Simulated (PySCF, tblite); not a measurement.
# C9H11BF2: excited states

Wanted: excited states for C9H11BF2 (`C\C=C/C=C/C=C/C=C\B(F)F`).

Programs: tblite 0.8.0 and PySCF 2.14.0, with routines of our own; each step states its level. All values are computed. Atoms count from 0.

### Step 1. The starting structure

23 atoms, charge 0, multiplicity 1; geometry from: force field or distance geometry start.

### Step 2. Optimising the geometry with GFN2-xTB

The job: settings as JSON, then the geometry in Å.

```
{"job": {"kind": "relax", "xc": "GFN2-xTB", "basis": "xTB"}, "charge": 0, "multiplicity": 1}
C     -4.397200    -0.432200    -0.674000
C     -3.888400     0.879800    -0.177900
C     -2.566200     1.042000     0.038000
C     -1.604800    -0.012400    -0.232000
C     -0.333900     0.249400     0.017200
C      0.753600    -0.671200    -0.188300
C      1.991600    -0.262100     0.085600
C      3.166300    -1.144500    -0.080400
C      4.378400    -0.667900     0.216600
B      4.556800     0.795900     0.741800
F      4.352100     1.851900    -0.228100
F      4.886900     1.076400     2.112600
H     -3.928400    -0.748200    -1.599800
H     -4.186400    -1.218600     0.095100
H     -5.497800    -0.313700    -0.843100
H     -4.555400     1.705900     0.054700
H     -2.281800     2.027500     0.405700
H     -1.866400    -0.997300    -0.585500
H     -0.082300     1.255400     0.386800
H      0.607300    -1.679400    -0.543300
H      2.186300     0.745900     0.460100
H      3.039600    -2.164500    -0.445500
H      5.265400    -1.291000     0.108500
```

The run is started by

```bash
OMP_NUM_THREADS=1 python excited_run.py task.json out
```

This one command runs all jobs of the session in turn.

The program printed:

```text
step      E/eV     max force
  0    -967.25865    3.468
  1    -967.70015    2.328
  2    -967.90077    2.669
  3    -968.00777    0.913
  4    -968.06402    0.452
  5    -968.09211    0.583
  6    -968.11392    0.550
  7    -968.13053    0.289
  8    -968.14011    0.254
  9    -968.14553    0.168
 10    -968.14984    0.163
 11    -968.15447    0.198
 12    -968.15933    0.200
 13    -968.16515    0.203
 14    -968.17186    0.224
 15    -968.17871    0.187
 16    -968.18438    0.183
 17    -968.18854    0.144
 18    -968.19161    0.120
 19    -968.19401    0.126
 20    -968.19625    0.134
 21    -968.19875    0.116
 22    -968.20148    0.136
 23    -968.20434    0.158
 24    -968.20786    0.217
 25    -968.21338    0.248
 26    -968.22160    0.235
 27    -968.23141    0.262
 28    -968.24134    0.243
 29    -968.25055    0.231
 30    -968.25979    0.248
 31    -968.26813    0.574
 32    -968.28141    0.334
 33    -968.29208    0.238
 34    -968.30477    0.223
 35    -968.30924    0.161
 36    -968.31875    0.319
 37    -968.32017    0.285
 38    -968.32438    0.119
 39    -968.32769    0.210
 40    -968.33183    0.287
 41    -968.33680    0.213
 42    -968.34063    0.128
 43    -968.34425    0.123
 44    -968.34905    0.136
 45    -968.35487    0.206
 46    -968.35243    0.514
 47    -968.36213    0.124
 48    -968.36456    0.117
 49    -968.37044    0.124
 50    -968.37312    0.131
 51    -968.38021    0.200
 52    -968.38471    0.171
 53    -968.38871    0.174
 54    -968.39114    0.212
 55    -968.39377    0.118
 56    -968.39674    0.182
 57    -968.40006    0.142
 58    -968.40194    0.128
 59    -968.40384    0.094
 60    -968.40490    0.071
 61    -968.40578    0.066
 62    -968.40653    0.053
 63    -968.40707    0.052
 64    -968.40755    0.056
 65    -968.40806    0.056
 66    -968.40860    0.054
 67    -968.40902    0.046
 68    -968.40939    0.038
 69    -968.40974    0.036
 70    -968.41007    0.029
 71    -968.41033    0.031
 72    -968.41055    0.033
 73    -968.41080    0.040
 74    -968.41112    0.043
 75    -968.41146    0.046
 76    -968.41183    0.043
 77    -968.41227    0.053
 78    -968.41279    0.058
 79    -968.41334    0.042
 80    -968.41378    0.066
 81    -968.41407    0.037
 82    -968.41436    0.043
 83    -968.41481    0.047
 84    -968.41522    0.041
 85    -968.41573    0.044
 86    -968.41632    0.055
 87    -968.41703    0.057
 88    -968.41768    0.047
 89    -968.41813    0.039
 90    -968.41840    0.034
 91    -968.41864    0.034
 92    -968.41891    0.031
 93    -968.41916    0.029
 94    -968.41936    0.029
 95    -968.41952    0.028
 96    -968.41965    0.027
 97    -968.41975    0.026
 98    -968.41981    0.023
 99    -968.41985    0.016
100    -968.41988    0.012
101    -968.41991    0.010
```

Step by step: (not every step is listed)

```csv
step,energy from step 0 (eV),largest force (eV/Å)
0,0.0000,3.4681
1,-0.4415,2.3277
2,-0.6421,2.6687
3,-0.7491,0.9128
4,-0.8054,0.4525
5,-0.8335,0.5833
6,-0.8553,0.5498
7,-0.8719,0.2894
8,-0.8815,0.2536
16,-0.9257,0.1829
24,-0.9492,0.2167
32,-1.0228,0.3338
40,-1.0732,0.2868
48,-1.1059,0.1170
56,-1.1381,0.1822
64,-1.1489,0.0560
72,-1.1519,0.0332
80,-1.1551,0.0662
88,-1.1590,0.0467
96,-1.1610,0.0274
97,-1.1611,0.0257
98,-1.1612,0.0228
99,-1.1612,0.0160
100,-1.1612,0.0124
101,-1.1613,0.0100
```

Close pairs (by a distance rule), those that changed most:

```csv
bond,before (Å),after (Å),change (Å)
B9–F10,1.448,1.327,-0.122
B9–F11,1.438,1.327,-0.111
C6–C7,1.479,1.425,-0.054
C0–H14,1.120,1.086,-0.033
C3–C4,1.321,1.351,+0.030
C8–B9,1.565,1.535,-0.030
C0–H13,1.120,1.090,-0.030
C5–C6,1.332,1.354,+0.022
```

The final coordinates are the input of the step that follows.

### Step 3. Harmonic vibrations with GFN2-xTB

The job: settings as JSON, then the geometry in Å.

```
{"job": {"kind": "ir", "xc": "GFN2-xTB", "basis": "xTB"}, "charge": 0, "multiplicity": 1}
C     -4.555273    -0.598323    -0.720483
C     -4.035502     0.737183    -0.298459
C     -2.747746     1.037503    -0.078910
C     -1.649277     0.128280    -0.211763
C     -0.366311     0.475652     0.032778
C      0.734535    -0.417264    -0.092003
C      2.017982    -0.070416     0.165438
C      3.103677    -0.983920     0.037388
C      4.408416    -0.706792     0.277062
B      5.024615     0.620025     0.743065
F      4.363017     1.732502     1.033613
F      6.335953     0.746849     0.901508
H     -4.050897    -0.948761    -1.620307
H     -4.388838    -1.338250     0.062912
H     -5.622106    -0.550241    -0.919979
H     -4.777045     1.510750    -0.155852
H     -2.491882     2.043804     0.227119
H     -1.872001    -0.884444    -0.519064
H     -0.140477     1.486781     0.346575
H      0.514010    -1.429194    -0.411368
H      2.242683     0.936703     0.482459
H      2.835488    -1.985122    -0.283421
H      5.112227    -1.516318     0.126376
```

The program printed:

```text
mode    cm-1     km/mol
  1     -67.7      1.39
  2      26.9      0.03
  3      41.5      0.04
  4      48.1      0.66
  5      88.5      0.89
  6     102.8      0.74
  7     119.1      0.01
  8     186.9      0.19
  9     215.9      0.84
 10     234.2      0.26
 11     263.8      1.07
 12     276.2      0.24
 13     328.4      3.60
 14     413.8     15.98
 15     435.3      1.76
 16     442.3      3.62
 17     490.2      7.76
 18     548.9     64.49
 19     622.0      1.57
 20     654.9      6.26
 21     731.0     31.08
 22     769.0      0.92
 23     779.7     27.74
 24     811.6     14.77
 25     824.9      3.85
 26     915.4      0.25
 27     936.9      3.46
 28     981.6      0.60
 29     995.9     12.24
 30    1023.2     20.75
 31    1030.6     19.29
 32    1059.9     15.57
 33    1105.3     56.65
 34    1147.5      0.93
 35    1174.0     17.30
 36    1202.2     62.13
 37    1216.1    920.51
 38    1236.2     41.13
 39    1256.5    271.87
 40    1268.6      0.74
 41    1274.5     35.81
 42    1295.8      8.33
 43    1299.9      8.40
 44    1366.4      8.20
 45    1394.0    182.04
 46    1407.2     58.51
 47    1481.7      4.32
 48    1485.2      2.10
 49    1540.2    663.60
 50    1588.9     30.29
 51    1611.8     50.65
 52    1648.7     38.85
 53    2994.0     20.89
 54    3010.6     10.34
 55    3024.7     21.86
 56    3042.1     19.63
 57    3051.3     15.70
 58    3054.6     20.15
 59    3059.7      7.12
 60    3060.0     48.62
 61    3072.1     11.88
 62    3079.0    126.46
 63    3108.0     31.33
```

Which atoms move in the most intense modes:

```csv
cm⁻¹,km/mol,atoms
549,64.5,"B9 55 %, C8 13 %"
1202,62.1,"C5 28 %, C4 25 %, H18 18 %"
1216,920.5,"B9 60 %, F11 21 %"
1256,271.9,"B9 44 %, F10 11 %, H16 10 %"
1394,182.0,"C8 16 %, H21 16 %, H22 15 %, C7 11 %"
1407,58.5,"H13 20 %, H12 20 %, C0 14 %, H14 11 %"
1540,663.6,"C7 22 %, C4 14 %, C8 13 %, C6 13 %"
3079,126.5,"H17 41 %, H15 25 %, H16 16 %"
```

### Step 4. Excited states: TDA B3LYP/def2-SVP

Settings changed since step 3:

```diff
@@ -1,2 +1,2 @@
-{"job": {"kind": "ir", "xc": "GFN2-xTB", "basis": "xTB"}, "charge": 0, "multiplicity": 1}
+{"job": {"kind": "states", "xc": "B3LYP", "basis": "def2-SVP", "tda": true, "soc": true, "nstates": 6, "ntriplets": 4, "nquad": 4}, "charge": 0, "multiplicity": 1}
 C     -4.555273    -0.598323    -0.720483
```

Level: TDA B3LYP/def2-SVP excited states, vertical, gas phase, spin-orbit mean-field couplings.

The program printed:

```text
coarse grid: 19856 points
cycle   1  E = -573.5567238887  dE =  1.450e+00  |g| = 7.684e-01  |ddm| = 5.468e+00
cycle   2  E = -573.4930906228  dE =  6.363e-02  |g| = 1.027e+00  |ddm| = 1.627e+00
cycle   3  E = -573.6772732743  dE = -1.842e-01  |g| = 1.003e-01  |ddm| = 8.933e-01
cycle   4  E = -573.6793965118  dE = -2.123e-03  |g| = 3.111e-02  |ddm| = 1.275e-01
cycle   5  E = -573.6795426015  dE = -1.461e-04  |g| = 1.825e-02  |ddm| = 4.729e-02
cycle   6  E = -573.6796416649  dE = -9.906e-05  |g| = 4.148e-03  |ddm| = 2.625e-02
cycle   7  E = -573.6796470662  dE = -5.401e-06  |g| = 8.261e-04  |ddm| = 5.939e-03
final grid: 194384 points
cycle   8  E = -573.7774372394  dE = -8.720e-05  |g| = 6.765e-03  |ddm| = 7.702e-02
cycle   9  E = -573.7774347917  dE =  2.448e-06  |g| = 7.519e-03  |ddm| = 1.522e-02
cycle  10  E = -573.7774493559  dE = -1.456e-05  |g| = 1.348e-03  |ddm| = 8.320e-03
cycle  11  E = -573.7774498528  dE = -4.969e-07  |g| = 3.337e-04  |ddm| = 1.894e-03
cycle  12  E = -573.7774498820  dE = -2.914e-08  |g| = 1.416e-04  |ddm| = 5.095e-04
cycle  13  E = -573.7774498867  dE = -4.747e-09  |g| = 3.983e-05  |ddm| = 1.783e-04
cycle  14  E = -573.7774498871  dE = -3.531e-10  |g| = 1.184e-05  |ddm| = 5.212e-05
converged SCF energy = -573.7774498871

Singlet excitations
state   eV       nm        f     d(h-e)  d(exc)  Lambda  PR(NTO)  |dmu|/D   mu/D   main configurations
  1   3.9417   314.5   1.77422   3.379   5.329   0.823   1.079    5.692    9.418   H->L 0.81, H->L+1 0.09
  2   4.6667   265.7   0.74056   2.353   5.452   0.798   1.523    2.946    2.749   H-1->L 0.46, H->L+1 0.36, H->L 0.14
  3   5.6093   221.0   0.02033   2.688   4.527   0.791   2.070    4.506    8.376   H-2->L 0.31, H->L+1 0.26, H-1->L 0.20
  4   5.8402   212.3   0.00049   2.041   4.293   0.481   1.008    4.794    2.547   H-3->L 0.97
  5   6.2059   199.8   0.00005   2.760   4.908   0.423   1.021                     H-4->L 0.95
  6   6.2904   197.1   0.06757   0.628   5.341   0.791   2.029                     H-2->L 0.42, H-1->L+1 0.25, H->L+1 0.17

Triplet excitations (Tamm-Dancoff)
state   eV     d(h-e)  d(exc)  Lambda  PR(NTO)   main configurations
  1   1.8328   0.299   4.274   0.834   1.067   H->L 0.95
  2   3.2648   0.184   3.257   0.793   1.923   H-1->L 0.60, H->L+1 0.34
  3   4.2362   1.920   5.654   0.792   1.884   H->L+1 0.60, H-1->L 0.34
  4   4.5475   0.099   3.013   0.796   2.325   H-2->L 0.54, H-1->L+1 0.20, H->L+2 0.17
S1 - T1 = 2.1088 eV

Spin-orbit couplings |<S|Hso|T>| (cm-1)
             T1       T2       T3       T4
S0        0.023    0.017    0.101    0.071
S1        0.019    0.007    0.019    0.061
S2        0.020    0.012    0.018    0.041
S3        0.011    0.031    0.012    0.013
S4        3.805    3.496    1.129    3.146
S5        1.482    0.476    0.451    1.274
S6        0.120    0.052    0.045    0.035
T1 sublevels (cm-1): 0.000 0.000 0.000   radiative rates (1/s): 0.000317 0.000248 0.000993
```

Wall time 69 s (1 thread of Arm Neoverse V2, shared host); peak memory 0.87 GiB.

Key values:

```csv
quantity,value
S1 less T1,2.11 eV
```

### Step 5. Outcome

| quantity | value |
| --- | --- |
| strongest single infrared mode (GFN2-xTB) | 1216 cm⁻¹, 921 km/mol |
| zero-point energy (GFN2-xTB) | 110.0 kcal/mol |
| S1 less T1 (step 4, TDA B3LYP/def2-SVP) | 2.11 eV |

The lowest mode is imaginary (68i cm⁻¹), so the xTB geometry is not a minimum. The strongest single mode, at 1216 cm⁻¹, moves mainly B9. Unscaled tight-binding wavenumbers are off by several per cent, some by more. Its intensities can rank the bands wrongly. In step 4, the number of triplets below S1 is 2, and the largest singlet-triplet spin-orbit coupling is S4–T1, 3.81 cm⁻¹.
